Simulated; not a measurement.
# CaZr2N2: from a guess to a relaxed structure, part 2 of 4

The task: take a trial cell of CaZr2N2 to zero force and stress, then test the end with a random kick.

DFT PBE, scalar-relativistic, plane waves, PAW. The steps go on from the part before.

## 4. Final relaxation

The end of the coarse run is made exact in the group found at a tolerance of 0.06 Å and reduced to its primitive cell.

The input, input.yaml:

```yaml
crystal:
  lattice:
    - [3.5178411195, 0.0, 0.0]
    - [-1.7589205598, 3.046539776, 0.0]
    - [0.0, 0.0, 9.0782623208]
  atoms:
    - { symbol: Ca, position: [0.6666666667, 0.3333333333, 0.5] }
    - { symbol: Zr, position: [0.0, 0.0, 0.828338924] }
    - { symbol: Zr, position: [0.0, 0.0, 0.171661076] }
    - { symbol: "N", position: [0.6666666667, 0.3333333333, 0.7636206052] }
    - { symbol: "N", position: [0.6666666667, 0.3333333333, 0.2363793948] }
basis:
  ecutwfc: 420
kpoints:
  mp_grid: { grid: [12, 12, 4] }
hamiltonian:
  xc: pbe
scf:
  occupations: { method: gaussian, width: 0.01 }
output:
  forces: true
  stress: true
  eigenvalues: true
relax:
  adjacent_minimum: "off"
  f_tol: 0.01
  max_steps: 80
  cell: { stress_tol: 0.05 }
```

The run is started by

```sh
$ dft run input.yaml --threads 1 --pin off --max-ram 2560MiB --backend cpu --events-out ev --progress --plain --runs-dir out
```

The program printed:

```text
Warning: RAYON_NUM_THREADS=1 ignored (pool sized by the plan → 1); use --threads N
[... 10 set-up lines as earlier in the session ...]
Crystal: 5 atoms, lattice volume = 97.294 Å³
Basis set: ecut = 420 eV, 1861 PW (Γ), exchange–correlation on 48×48×128 points (8 copies of the dense FFT grid, shifted against one another)
Bands: 27, of which v1, the nominal top of the filled ones, is band 22 counted from 1 (21 counted from 0)
[... 1 set-up line as earlier in the session ...]
Space group: P-6m2 (ITA 187), of the structure as read, at distance tolerance 4.6e-5 Å
k-points: 57 of 576 (time reversal used)
[... 10 set-up lines as earlier in the session ...]
SCF iter   1: F=—  HF=-10957.404525 eV  |F-HF|=—  |Δ(HF+E_count)|=         —  Δρ=7.80e-3  dr2=5.12e-1  ethr=1.77e-3  ⟨swp⟩=8.9  Hψ=8228  notcnv=0
preconditioner: auto → Resta (q_TF=auto, 2.390 Å⁻¹)  ε∞=7.1  [insulator: Δε(μ)=0.023 eV  Ē_g=6.819 eV  σ=0.010 eV  W_gap=0.89  n_scr=24 (ndim 8)  ℏωp=16.8 eV  f_vac=0.000  D(μ)=1.30/eV (n_scr^D=4)  ε∞_Penn≈7.1]
SCF iter   2: F=—  HF=-10957.368909 eV  |F-HF|=—  |Δ(HF+E_count)|=   3.56e-2  Δρ=3.73e-3  dr2=3.71e-2  ethr=1.16e-3  ⟨swp⟩=1.9  Hψ=2083  notcnv=0  defer=32
SCF iter   3: F=—  HF=-10957.365354 eV  |F-HF|=—  |Δ(HF+E_count)|=   3.55e-3  Δρ=2.20e-3  dr2=1.08e-2  ethr=8.42e-5  ⟨swp⟩=2.0  Hψ=1784  notcnv=0  defer=56
SCF iter   4: F=—  HF=-10957.363446 eV  |F-HF|=—  |Δ(HF+E_count)|=   1.91e-3  Δρ=7.28e-4  dr2=1.33e-3  ethr=2.46e-5  ⟨swp⟩=2.0  Hψ=1902  notcnv=0  defer=56
SCF iter   5: F=—  HF=-10957.363195 eV  |F-HF|=—  |Δ(HF+E_count)|=   2.51e-4  Δρ=1.80e-4  dr2=6.86e-5  ethr=3.03e-6  ⟨swp⟩=2.0  Hψ=2126  notcnv=0  defer=56
SCF iter   6: F=—  HF=-10957.363116 eV  |F-HF|=—  |Δ(HF+E_count)|=   7.86e-5  Δρ=4.48e-5  dr2=2.37e-6  ethr=1.56e-7  ⟨swp⟩=2.0  Hψ=1999  notcnv=0  defer=55
SCF iter   7: F=—  HF=-10957.363116 eV  |F-HF|=—  |Δ(HF+E_count)|=   1.93e-7  Δρ=1.13e-5  dr2=2.05e-7  ethr=5.38e-9  ⟨swp⟩=2.0  Hψ=2125  notcnv=0  defer=55
SCF iter   8: F=-10957.363117 eV  HF=-10957.363116 eV  |F-HF|=2.10e-9  |Δ(HF+E_count)|=   4.98e-8  Δρ=2.49e-6  dr2=8.73e-9  ethr=2.27e-10  ⟨swp⟩=8.6  Hψ=5721  notcnv=0
SCF 1 converged in 8 iterations: F = -10957.363117 eV  dr2 = 8.73e-9
relax step   1: F+E_penalty+E_count = -10957.36311650 eV  Δ(F+E_penalty+E_count) = +0.000e0 eV  max|allowed force component| = 5.970e-2 eV/Å  Δτ_max = 0.0000 Å  P = +0.364 GPa  Ω = 97.294 Å³  (8 SCF iters, dr2 threshold 1.00e-7 eV, accepted)
Crystal: 5 atoms, lattice volume = 99.245 Å³
Basis set: ecut = 420 eV, 1945 PW (Γ), exchange–correlation on 48×48×128 points (8 copies of the dense FFT grid, shifted against one another)
[... 2 set-up lines as earlier in the session ...]
iter 1 solved again at ethr=3.92e-4 eV; its pass at ethr=3.10e-3 eV (dr2=1.72e-1 eV) is discarded
SCF iter   1: F=—  HF=-10957.334364 eV  |F-HF|=—  |Δ(HF+E_count)|=         —  Δρ=6.21e-3  dr2=1.64e-1  ethr=3.92e-4  ⟨swp⟩=1.0  Hψ=8758  notcnv=0
preconditioner: auto → Resta (q_TF=auto, 2.382 Å⁻¹)  ε∞=6.9  [insulator: Δε(μ)=0.013 eV  Ē_g=6.853 eV  σ=0.010 eV  W_gap=0.58  n_scr=24 (ndim 8)  ℏωp=16.7 eV  f_vac=0.000  D(μ)=3.37/eV (n_scr^D=36)  ε∞_Penn≈6.9]
SCF iter   2: F=—  HF=-10957.323822 eV  |F-HF|=—  |Δ(HF+E_count)|=   1.05e-2  Δρ=2.67e-3  dr2=6.75e-3  ethr=3.72e-4  ⟨swp⟩=2.1  Hψ=1896  notcnv=0
preconditioner: auto → Kerker (q_TF=auto, 2.382 Å⁻¹)  [metal: Δε(μ)=0.010 eV  Ē_g=6.854 eV  σ=0.010 eV  W_gap=0.49  n_scr=24 (ndim 8)  ℏωp=16.7 eV  f_vac=0.000  D(μ)=2.57/eV (n_scr^D=12)]
SCF iter   3: F=—  HF=-10957.323702 eV  |F-HF|=—  |Δ(HF+E_count)|=   1.20e-4  Δρ=1.67e-3  dr2=1.59e-3  ethr=1.53e-5  ⟨swp⟩=2.1  Hψ=1937  notcnv=0
SCF iter   4: F=—  HF=-10957.324002 eV  |F-HF|=—  |Δ(HF+E_count)|=   3.00e-4  Δρ=3.22e-4  dr2=1.62e-4  ethr=3.62e-6  ⟨swp⟩=2.2  Hψ=2369  notcnv=0
SCF iter   5: F=—  HF=-10957.323824 eV  |F-HF|=—  |Δ(HF+E_count)|=   1.77e-4  Δρ=1.14e-4  dr2=1.72e-5  ethr=3.68e-7  ⟨swp⟩=2.0  Hψ=2003  notcnv=0
SCF iter   6: F=—  HF=-10957.323824 eV  |F-HF|=—  |Δ(HF+E_count)|=   4.16e-7  Δρ=3.54e-5  dr2=1.79e-6  ethr=3.90e-8  ⟨swp⟩=2.0  Hψ=1624  notcnv=0
SCF iter   7: F=-10957.323824 eV  HF=-10957.323824 eV  |F-HF|=9.38e-9  |Δ(HF+E_count)|=   1.00e-7  Δρ=8.13e-6  dr2=8.52e-8  ethr=1.14e-9  ⟨swp⟩=5.0  Hψ=5934  notcnv=0
SCF 2 converged in 7 iterations: F = -10957.323824 eV  dr2 = 8.52e-8
relax step   2: F+E_penalty+E_count = -10957.32382397 eV  Δ(F+E_penalty+E_count) = +3.929e-2 eV  max|allowed force component| = 4.622e-1 eV/Å  Δτ_max = 0.0602 Å  P = -0.748 GPa  Ω = 99.245 Å³  energy of the carried Pulay correction = -2.363e-3 eV  (7 SCF iters, dr2 threshold 5.00e-7 eV, rejected (line search))
Crystal: 5 atoms, lattice volume = 97.725 Å³
iter 1 solved again at ethr=1.90e-4 eV; its pass at ethr=3.10e-3 eV (dr2=8.34e-2 eV) is discarded
SCF iter   1: F=—  HF=-10957.370579 eV  |F-HF|=—  |Δ(HF+E_count)|=         —  Δρ=5.34e-3  dr2=8.76e-2  ethr=1.90e-4  ⟨swp⟩=1.0  Hψ=8598  notcnv=0
preconditioner: auto → Resta (q_TF=auto, 2.389 Å⁻¹)  ε∞=7.0  [insulator: Δε(μ)=0.095 eV  Ē_g=6.834 eV  σ=0.010 eV  W_gap=1.00  n_scr=24 (ndim 8)  ℏωp=16.8 eV  f_vac=0.000  D(μ)=0.00/eV (n_scr^D=0)  ε∞_Penn≈7.0]
SCF iter   2: F=—  HF=-10957.363413 eV  |F-HF|=—  |Δ(HF+E_count)|=   7.17e-3  Δρ=2.46e-3  dr2=4.02e-3  ethr=1.90e-4  ⟨swp⟩=2.1  Hψ=2115  notcnv=0
SCF iter   3: F=—  HF=-10957.363362 eV  |F-HF|=—  |Δ(HF+E_count)|=   5.01e-5  Δρ=1.40e-3  dr2=1.07e-3  ethr=9.13e-6  ⟨swp⟩=2.1  Hψ=2269  notcnv=0
SCF iter   4: F=—  HF=-10957.363530 eV  |F-HF|=—  |Δ(HF+E_count)|=   1.68e-4  Δρ=6.42e-4  dr2=2.18e-4  ethr=2.44e-6  ⟨swp⟩=1.4  Hψ=1568  notcnv=0
SCF iter   5: F=—  HF=-10957.363555 eV  |F-HF|=—  |Δ(HF+E_count)|=   2.55e-5  Δρ=1.80e-4  dr2=4.05e-5  ethr=4.95e-7  ⟨swp⟩=2.3  Hψ=2053  notcnv=0
SCF iter   6: F=—  HF=-10957.363474 eV  |F-HF|=—  |Δ(HF+E_count)|=   8.19e-5  Δρ=4.61e-5  dr2=1.15e-5  ethr=9.21e-8  ⟨swp⟩=2.0  Hψ=2162  notcnv=0
SCF iter   7: F=—  HF=-10957.363472 eV  |F-HF|=—  |Δ(HF+E_count)|=   1.01e-6  Δρ=1.33e-5  dr2=7.28e-7  ethr=2.62e-8  ⟨swp⟩=1.1  Hψ=1545  notcnv=0
SCF iter   8: F=—  HF=-10957.363472 eV  |F-HF|=—  |Δ(HF+E_count)|=   2.18e-7  Δρ=2.45e-6  dr2=2.82e-8  ethr=1.65e-9  ⟨swp⟩=1.2  Hψ=1550  notcnv=0
SCF iter   9: F=—  HF=-10957.363472 eV  |F-HF|=—  |Δ(HF+E_count)|=  6.33e-10  Δρ=3.05e-7  dr2=2.88e-10  ethr=6.41e-11  ⟨swp⟩=1.6  Hψ=1576  notcnv=0
SCF iter  10: F=-10957.363472 eV  HF=-10957.363472 eV  |F-HF|=1.82e-12  |Δ(HF+E_count)|=  6.00e-11  Δρ=5.65e-8  dr2=4.58e-12  ethr=1.00e-12  ⟨swp⟩=4.2  Hψ=5538  notcnv=0
SCF 3 converged in 10 iterations: F = -10957.363472 eV  dr2 = 4.58e-12
relax step   3: F+E_penalty+E_count = -10957.36347228 eV  Δ(F+E_penalty+E_count) = -3.558e-4 eV  max|allowed force component| = 1.884e-2 eV/Å  Δτ_max = 0.0072 Å  P = +0.008 GPa  Ω = 97.725 Å³  energy of the carried Pulay correction = -5.265e-4 eV  (10 SCF iters, accepted)
Crystal: 5 atoms, lattice volume = 97.941 Å³
Basis set: ecut = 420 eV, 1897 PW (Γ), exchange–correlation on 48×48×128 points (8 copies of the dense FFT grid, shifted against one another)
iter 1 solved again at ethr=1.73e-6 eV; its pass at ethr=3.10e-3 eV (dr2=7.63e-4 eV) is discarded
SCF iter   1: F=—  HF=-10957.363057 eV  |F-HF|=—  |Δ(HF+E_count)|=         —  Δρ=7.69e-4  dr2=7.71e-4  ethr=1.73e-6  ⟨swp⟩=2.8  Hψ=8089  notcnv=0
preconditioner: auto → Kerker (q_TF=auto, 2.388 Å⁻¹)  [metal: Δε(μ)=0.009 eV  Ē_g=6.829 eV  σ=0.010 eV  W_gap=0.48  n_scr=24 (ndim 8)  ℏωp=16.8 eV  f_vac=0.000  D(μ)=2.65/eV (n_scr^D=24)]
SCF iter   2: F=—  HF=-10957.362959 eV  |F-HF|=—  |Δ(HF+E_count)|=   9.72e-5  Δρ=3.76e-4  dr2=1.39e-4  ethr=1.73e-6  ⟨swp⟩=2.0  Hψ=1894  notcnv=0
SCF iter   3: F=—  HF=-10957.362940 eV  |F-HF|=—  |Δ(HF+E_count)|=   1.97e-5  Δρ=1.88e-4  dr2=4.82e-5  ethr=3.17e-7  ⟨swp⟩=2.0  Hψ=2006  notcnv=0
SCF iter   4: F=—  HF=-10957.362860 eV  |F-HF|=—  |Δ(HF+E_count)|=   7.97e-5  Δρ=5.16e-5  dr2=3.56e-6  ethr=1.10e-7  ⟨swp⟩=2.0  Hψ=2144  notcnv=0
SCF iter   5: F=—  HF=-10957.362860 eV  |F-HF|=—  |Δ(HF+E_count)|=   1.16e-7  Δρ=1.41e-5  dr2=4.35e-7  ethr=8.08e-9  ⟨swp⟩=2.4  Hψ=2403  notcnv=0
SCF iter   6: F=—  HF=-10957.362860 eV  |F-HF|=—  |Δ(HF+E_count)|=   3.47e-8  Δρ=4.05e-6  dr2=2.38e-8  ethr=9.88e-10  ⟨swp⟩=1.5  Hψ=1565  notcnv=0
SCF iter   7: F=-10957.362860 eV  HF=-10957.362860 eV  |F-HF|=4.55e-11  |Δ(HF+E_count)|=   3.57e-9  Δρ=1.03e-6  dr2=1.34e-9  ethr=5.04e-11  ⟨swp⟩=4.0  Hψ=5229  notcnv=0
SCF 4 converged in 7 iterations: F = -10957.362860 eV  dr2 = 1.34e-9
relax step   4: F+E_penalty+E_count = -10957.36285996 eV  Δ(F+E_penalty+E_count) = +6.123e-4 eV  max|allowed force component| = 3.362e-2 eV/Å  Δτ_max = 0.0078 Å  P = -0.145 GPa  Ω = 97.941 Å³  energy of the carried Pulay correction = -7.896e-4 eV  (7 SCF iters, dr2 threshold 2.22e-8 eV, rejected (line search))
Crystal: 5 atoms, lattice volume = 97.733 Å³
iter 1 solved again at ethr=6.07e-6 eV; its pass at ethr=3.10e-3 eV (dr2=2.67e-3 eV) is discarded
SCF iter   1: F=—  HF=-10957.363813 eV  |F-HF|=—  |Δ(HF+E_count)|=         —  Δρ=7.29e-4  dr2=2.71e-3  ethr=6.07e-6  ⟨swp⟩=2.9  Hψ=7939  notcnv=0
preconditioner: auto → Resta (q_TF=auto, 2.389 Å⁻¹)  ε∞=7.0  [insulator: Δε(μ)=0.093 eV  Ē_g=6.842 eV  σ=0.010 eV  W_gap=0.52  n_scr=24 (ndim 8)  ℏωp=16.8 eV  f_vac=0.000  D(μ)=3.42/eV (n_scr^D=36)  ε∞_Penn≈7.0]
SCF iter   2: F=—  HF=-10957.363649 eV  |F-HF|=—  |Δ(HF+E_count)|=   1.64e-4  Δρ=3.39e-4  dr2=6.00e-4  ethr=6.07e-6  ⟨swp⟩=2.0  Hψ=2147  notcnv=0
SCF iter   3: F=—  HF=-10957.363605 eV  |F-HF|=—  |Δ(HF+E_count)|=   4.39e-5  Δρ=1.98e-4  dr2=4.16e-5  ethr=1.36e-6  ⟨swp⟩=1.3  Hψ=1589  notcnv=0
SCF iter   4: F=—  HF=-10957.363526 eV  |F-HF|=—  |Δ(HF+E_count)|=   7.93e-5  Δρ=4.58e-5  dr2=6.98e-6  ethr=9.45e-8  ⟨swp⟩=2.0  Hψ=2158  notcnv=0
SCF iter   5: F=—  HF=-10957.363525 eV  |F-HF|=—  |Δ(HF+E_count)|=   1.07e-6  Δρ=1.18e-5  dr2=2.04e-7  ethr=1.59e-8  ⟨swp⟩=1.8  Hψ=1832  notcnv=0
SCF iter   6: F=—  HF=-10957.363526 eV  |F-HF|=—  |Δ(HF+E_count)|=   9.37e-7  Δρ=4.73e-6  dr2=2.88e-8  ethr=4.63e-10  ⟨swp⟩=2.0  Hψ=2014  notcnv=0
SCF iter   7: F=—  HF=-10957.363526 eV  |F-HF|=—  |Δ(HF+E_count)|=   3.60e-9  Δρ=1.59e-6  dr2=3.02e-9  ethr=6.55e-11  ⟨swp⟩=2.0  Hψ=2041  notcnv=0
SCF iter   8: F=—  HF=-10957.363526 eV  |F-HF|=—  |Δ(HF+E_count)|=  2.13e-10  Δρ=2.77e-7  dr2=1.19e-10  ethr=6.87e-12  ⟨swp⟩=2.0  Hψ=2129  notcnv=0
SCF iter   9: F=-10957.363526 eV  HF=-10957.363526 eV  |F-HF|=7.28e-12  |Δ(HF+E_count)|=  7.28e-12  Δρ=8.33e-8  dr2=1.07e-11  ethr=1.00e-12  ⟨swp⟩=4.0  Hψ=5368  notcnv=0
SCF 5 converged in 9 iterations: F = -10957.363526 eV  dr2 = 1.07e-11
relax step   5: F+E_penalty+E_count = -10957.36352587 eV  Δ(F+E_penalty+E_count) = -5.359e-5 eV  max|allowed force component| = 1.139e-2 eV/Å  Δτ_max = 0.0044 Å  P = +0.052 GPa  Ω = 97.733 Å³  energy of the carried Pulay correction = -5.365e-4 eV  (9 SCF iters, accepted)
Crystal: 5 atoms, lattice volume = 97.772 Å³
Basis set: ecut = 420 eV, 1885 PW (Γ), exchange–correlation on 48×48×128 points (8 copies of the dense FFT grid, shifted against one another)
iter 1 solved again at ethr=8.77e-7 eV; its pass at ethr=3.10e-3 eV (dr2=3.86e-4 eV) is discarded
SCF iter   1: F=—  HF=-10957.363598 eV  |F-HF|=—  |Δ(HF+E_count)|=         —  Δρ=1.97e-4  dr2=3.85e-4  ethr=8.77e-7  ⟨swp⟩=1.0  Hψ=6930  notcnv=0
preconditioner: auto → Resta (q_TF=auto, 2.388 Å⁻¹)  ε∞=7.0  [insulator: Δε(μ)=0.014 eV  Ē_g=6.838 eV  σ=0.010 eV  W_gap=0.68  n_scr=24 (ndim 8)  ℏωp=16.8 eV  f_vac=0.000  D(μ)=2.07/eV (n_scr^D=4)  ε∞_Penn≈7.0]
SCF iter   2: F=—  HF=-10957.363575 eV  |F-HF|=—  |Δ(HF+E_count)|=   2.35e-5  Δρ=8.29e-5  dr2=5.80e-5  ethr=8.75e-7  ⟨swp⟩=1.8  Hψ=1598  notcnv=0
preconditioner: auto → Kerker (q_TF=auto, 2.388 Å⁻¹)  [metal: Δε(μ)=0.006 eV  Ē_g=6.838 eV  σ=0.010 eV  W_gap=0.33  n_scr=24 (ndim 8)  ℏωp=16.8 eV  f_vac=0.000  D(μ)=3.04/eV (n_scr^D=24)]
SCF iter   3: F=—  HF=-10957.363496 eV  |F-HF|=—  |Δ(HF+E_count)|=   7.88e-5  Δρ=3.14e-5  dr2=1.16e-6  ethr=1.32e-7  ⟨swp⟩=1.2  Hψ=1555  notcnv=0
SCF iter   4: F=—  HF=-10957.363497 eV  |F-HF|=—  |Δ(HF+E_count)|=   6.00e-7  Δρ=9.31e-6  dr2=1.44e-7  ethr=2.63e-9  ⟨swp⟩=2.3  Hψ=2018  notcnv=0
SCF iter   5: F=—  HF=-10957.363497 eV  |F-HF|=—  |Δ(HF+E_count)|=   1.35e-8  Δρ=2.97e-6  dr2=2.22e-8  ethr=3.27e-10  ⟨swp⟩=2.0  Hψ=1992  notcnv=0
SCF iter   6: F=-10957.363497 eV  HF=-10957.363497 eV  |F-HF|=3.98e-9  |Δ(HF+E_count)|=  1.49e-10  Δρ=1.46e-6  dr2=4.91e-9  ethr=2.18e-11  ⟨swp⟩=4.0  Hψ=4763  notcnv=0
SCF 6 converged in 6 iterations: F = -10957.363497 eV  dr2 = 4.91e-9
relax step   6: F+E_penalty+E_count = -10957.36349659 eV  Δ(F+E_penalty+E_count) = +2.928e-5 eV  max|allowed force component| = 5.961e-4 eV/Å  Δτ_max = 0.0008 Å  P = -0.014 GPa  Ω = 97.772 Å³  energy of the carried Pulay correction = -5.829e-4 eV  (6 SCF iters, dr2 threshold 9.61e-9 eV, accepted)
[... 1 set-up line as earlier in the session ...]
iter 1 solved again at ethr=2.18e-5 eV; its pass at ethr=3.10e-3 eV (dr2=9.59e-3 eV) is discarded
SCF iter   1: F=—  HF=-10957.364161 eV  |F-HF|=—  |Δ(HF+E_count)|=         —  Δρ=2.59e-5  dr2=1.34e-7  ethr=2.18e-5  ⟨swp⟩=2.0  Hψ=10904  notcnv=0
eigensolver tolerance schedule: the retry pair's looser diagonalisation over-reported the residual by 71610.10 of it (diagonalisation noise at an unbounded share of the residual, at the tolerance the schedule requests for it); recorded, not acted on — ethr = c·dr2/N_el stays at c = 1.0e-1
preconditioner: auto → Kerker (q_TF=auto, 2.388 Å⁻¹)  [metal: Δε(μ)=0.008 eV  Ē_g=6.838 eV  σ=0.010 eV  W_gap=0.44  n_scr=24 (ndim 8)  ℏωp=16.8 eV  f_vac=0.000  D(μ)=2.82/eV (n_scr^D=24)]
SCF iter   2: F=—  HF=-10957.364082 eV  |F-HF|=—  |Δ(HF+E_count)|=   7.95e-5  Δρ=1.11e-5  dr2=2.71e-8  ethr=3.04e-10  ⟨swp⟩=3.0  Hψ=3571  notcnv=0
SCF iter   3: F=—  HF=-10957.364082 eV  |F-HF|=—  |Δ(HF+E_count)|=   8.75e-8  Δρ=6.74e-6  dr2=6.58e-9  ethr=6.17e-11  ⟨swp⟩=2.0  Hψ=1812  notcnv=0
SCF iter   4: F=—  HF=-10957.364082 eV  |F-HF|=—  |Δ(HF+E_count)|=   5.35e-8  Δρ=9.39e-7  dr2=7.29e-10  ethr=1.50e-11  ⟨swp⟩=2.0  Hψ=2175  notcnv=0
SCF iter   5: F=-10957.364082 eV  HF=-10957.364082 eV  |F-HF|=1.46e-11  |Δ(HF+E_count)|=  7.64e-11  Δρ=2.79e-7  dr2=3.10e-11  ethr=1.00e-12  ⟨swp⟩=2.7  Hψ=5499  notcnv=0
SCF 7 converged in 5 iterations: F = -10957.364082 eV  dr2 = 3.10e-11
relax step   7: F+E_penalty+E_count = -10957.36408183 eV  Δ(F+E_penalty+E_count) = -5.852e-4 eV  max|allowed force component| = 5.359e-4 eV/Å  Δτ_max = 0.0000 Å  P = -0.005 GPa  Ω = 97.772 Å³  stress off target by 1.45e-2 GPa  SCF on the basis re-selected at this cell (its energy is not comparable with the rows above)  (5 SCF iters)
basis re-selected at this cell: Δ(F+E_penalty+E_count) = -5.852e-4 eV, ΔP = +0.009 GPa vs the last step (what re-selecting the basis moved, of the pressure what is left beyond the Pulay correction that the steps carried, after the strain that the cell walked since its last selection, with what the two solves' SCF thresholds leave and, on support functions, any second-order correction that the steps lacked; it is no measure of the basis error at this ecutwfc). This SCF's stress stands 1.45e-2 GPa from its target on what of the cell is left free (relax.cell.stress_tol is 5.00e-2 GPa) and its largest allowed force component is 5.36e-4 eV/Å (relax.f_tol is 1.00e-2 eV/Å): within both
SCF converged after 5 iterations
Free energy (F): -10957.364082 eV
Harris-Foulkes:  -10957.364082 eV  (|F-HF|=1.46e-11)
Internal energy: -10957.363941 eV  (E = F + TS)
E sigma→0 (E₀):  -10957.364011 eV
Entropy (-TS):   -0.000141 eV (-0.028 meV/atom)
Fermi energy:    10.072244 eV
--- Per-component energies (eV) ---
  E_band       = -397.213710
  E_kinetic    = 1204.920804
  E_local      = -2817.881434  (includes V_loc(G=0)·N_el)
  E_nonlocal   = 312.862138
  E_hartree    = 935.401311
  E_xc         = -581.137931
  E_vxc        = -706.191565  (∫ρ·V_xc dr)
  E_paw        = -7019.554206  (= ΣΔE_a)
  E_vpaw       = -261.726523  (= ΣTr[D̂ρ^β])
  E_aug_tail   = 0.000233  (compensation charges beyond the density's cutoff)
  E_ewald      = -2991.974856
  E_smearing   = -0.000141  (= −TS)
  E_closure    = 0.000000  (closes the sum)
  Σ components = -10957.364082   (vs F -10957.364082, Δ=0.00e0)
--- Forces (eV/Å), atoms counted from 1 ---
  atom   1  Ca     0.00000000     0.00000000     0.00000000
  atom   2  Zr     0.00000000    -0.00000000    -0.00053593
  atom   3  Zr     0.00000000    -0.00000000     0.00053593
  atom   4  N     -0.00000000    -0.00000000     0.00017665
  atom   5  N     -0.00000000    -0.00000000    -0.00017665
  max |Σ_I F_I| component: 2.04e-16 eV/Å
--- Stress (GPa, compression-positive) ---
       -0.014517      -0.000000      -0.000000
       -0.000000      -0.014517       0.000000
       -0.000000       0.000000       0.013584
  P = ⅓ Tr σ = -0.0052 GPa (-0.052 kbar)
--- Band table (eV; the first three rows and the last of 57) ---
  k-point 0: bands = ["-39.0268", "-38.9973", "-30.7499", "-17.2131", "-16.9739", "-16.9739", "-16.9465", "-16.9465", "-16.9189", "-11.7321", "-11.7321", "-11.7244", "-4.3045", "-4.0867", "5.2726", "5.5988", "5.5988", "5.6264", "5.6264", "6.4098", "7.5680", "9.1863", "11.7654", "11.7654", "12.3794", "12.6880", "12.6880"]
  k-point 1: bands = ["-39.0267", "-38.9973", "-30.7499", "-17.2145", "-16.9739", "-16.9739", "-16.9465", "-16.9465", "-16.9173", "-11.7321", "-11.7321", "-11.7248", "-4.2830", "-4.1091", "5.3556", "5.5774", "5.5774", "5.6479", "5.6479", "6.2559", "7.7753", "8.8826", "11.8021", "11.8021", "12.5732", "12.5732", "12.7358"]
  k-point 2: bands = ["-39.0267", "-38.9973", "-30.7499", "-17.2160", "-16.9739", "-16.9739", "-16.9465", "-16.9465", "-16.9157", "-11.7321", "-11.7321", "-11.7253", "-4.2536", "-4.1392", "5.4684", "5.5650", "5.5650", "5.6609", "5.6609", "6.0853", "8.1424", "8.4298", "11.8465", "11.8465", "12.4671", "12.4671", "12.9292"]
  k-point 56: bands = ["-38.9844", "-38.9556", "-30.7069", "-17.3982", "-17.3631", "-17.2326", "-17.1992", "-17.1341", "-16.8463", "-11.9550", "-11.9544", "-11.6634", "-3.4735", "-3.3214", "6.2465", "6.4079", "6.5177", "6.5541", "6.5667", "6.6974", "9.2227", "9.7744", "10.4339", "10.4624", "11.7272", "11.7968", "11.8023"]
--- Relaxed structure (6 steps of the walk, 4 accepted, 1 SCFs on fresh bases) ---
  F+E_penalty+E_count = -10957.36408183 eV   max|allowed force component| = 5.359e-4 eV/Å   (the final SCF, on the basis selected at the relaxed cell)
  cell:  # Å, volume = 97.7715 Å³
    - [3.521557147286101, 2.8898029827303276e-11, 0.0]
    - [-1.760778573668077, 3.0497579504139725, 0.0]
    - [0.0, 0.0, 9.103582382184097]
  atoms:
    - { symbol: Ca, position: [0.6666666666666667, 0.33333333333333337, 0.5000000000000001] }
    - { symbol: Zr, position: [-3.33066907406934e-17, -1.2643392747188462e-34, 0.8277227724406283] }
    - { symbol: Zr, position: [-3.33066907406934e-17, -1.6857856993261846e-34, 0.1722772275593718] }
    - { symbol: N, position: [0.6666666666666667, 0.33333333333333337, 0.7636397830302933] }
    - { symbol: N, position: [0.6666666666666667, 0.33333333333333337, 0.23636021696970677] }
```

Wall time 3.3 min (1 thread of Intel Xeon at 2.50GHz (Skylake/Cascade Lake), shared host); peak memory 0.45 GiB.

Step by step:

| step | energy from step 1 (eV/cell) | largest force component (eV/Å) | pressure (GPa) | volume (Å³) |
| --- | --- | --- | --- | --- |
| 1 | 0.0000 | 0.0597 | 0.36 | 97.29 |
| 2 | 0.0393 | 0.4622 | -0.75 | 99.24 |
| 3 | -0.0004 | 0.0188 | 0.01 | 97.73 |
| 4 | 0.0003 | 0.0336 | -0.15 | 97.94 |
| 5 | -0.0004 | 0.0114 | 0.05 | 97.73 |
| 6 | -0.0004 | 0.0006 | -0.01 | 97.77 |
| 7 | -0.0010 | 0.0005 | -0.01 | 97.77 |

Step 1 is the start. Step 7 repeats the geometry before it on a plane-wave basis chosen anew for that cell, so its energy need not be comparable with the rows above. Steps 2, 4 were tried and not accepted.

|  | before | after | change |
| --- | --- | --- | --- |
| a (Å) | 3.518 | 3.522 | +0.1 % |
| b (Å) | 3.518 | 3.522 | +0.1 % |
| c (Å) | 9.078 | 9.104 | +0.3 % |
| volume (Å³/atom) | 19.46 | 19.55 | +0.5 % |
| shortest distance (Å) | 2.114 | 2.115 | 0.0 % |
| space group (0.01 Å) | P-6m2 | P-6m2 | same |

The run keeps the 12 symmetry operations of the start, so it could not have lowered the symmetry.

[end of part 2 of 4]
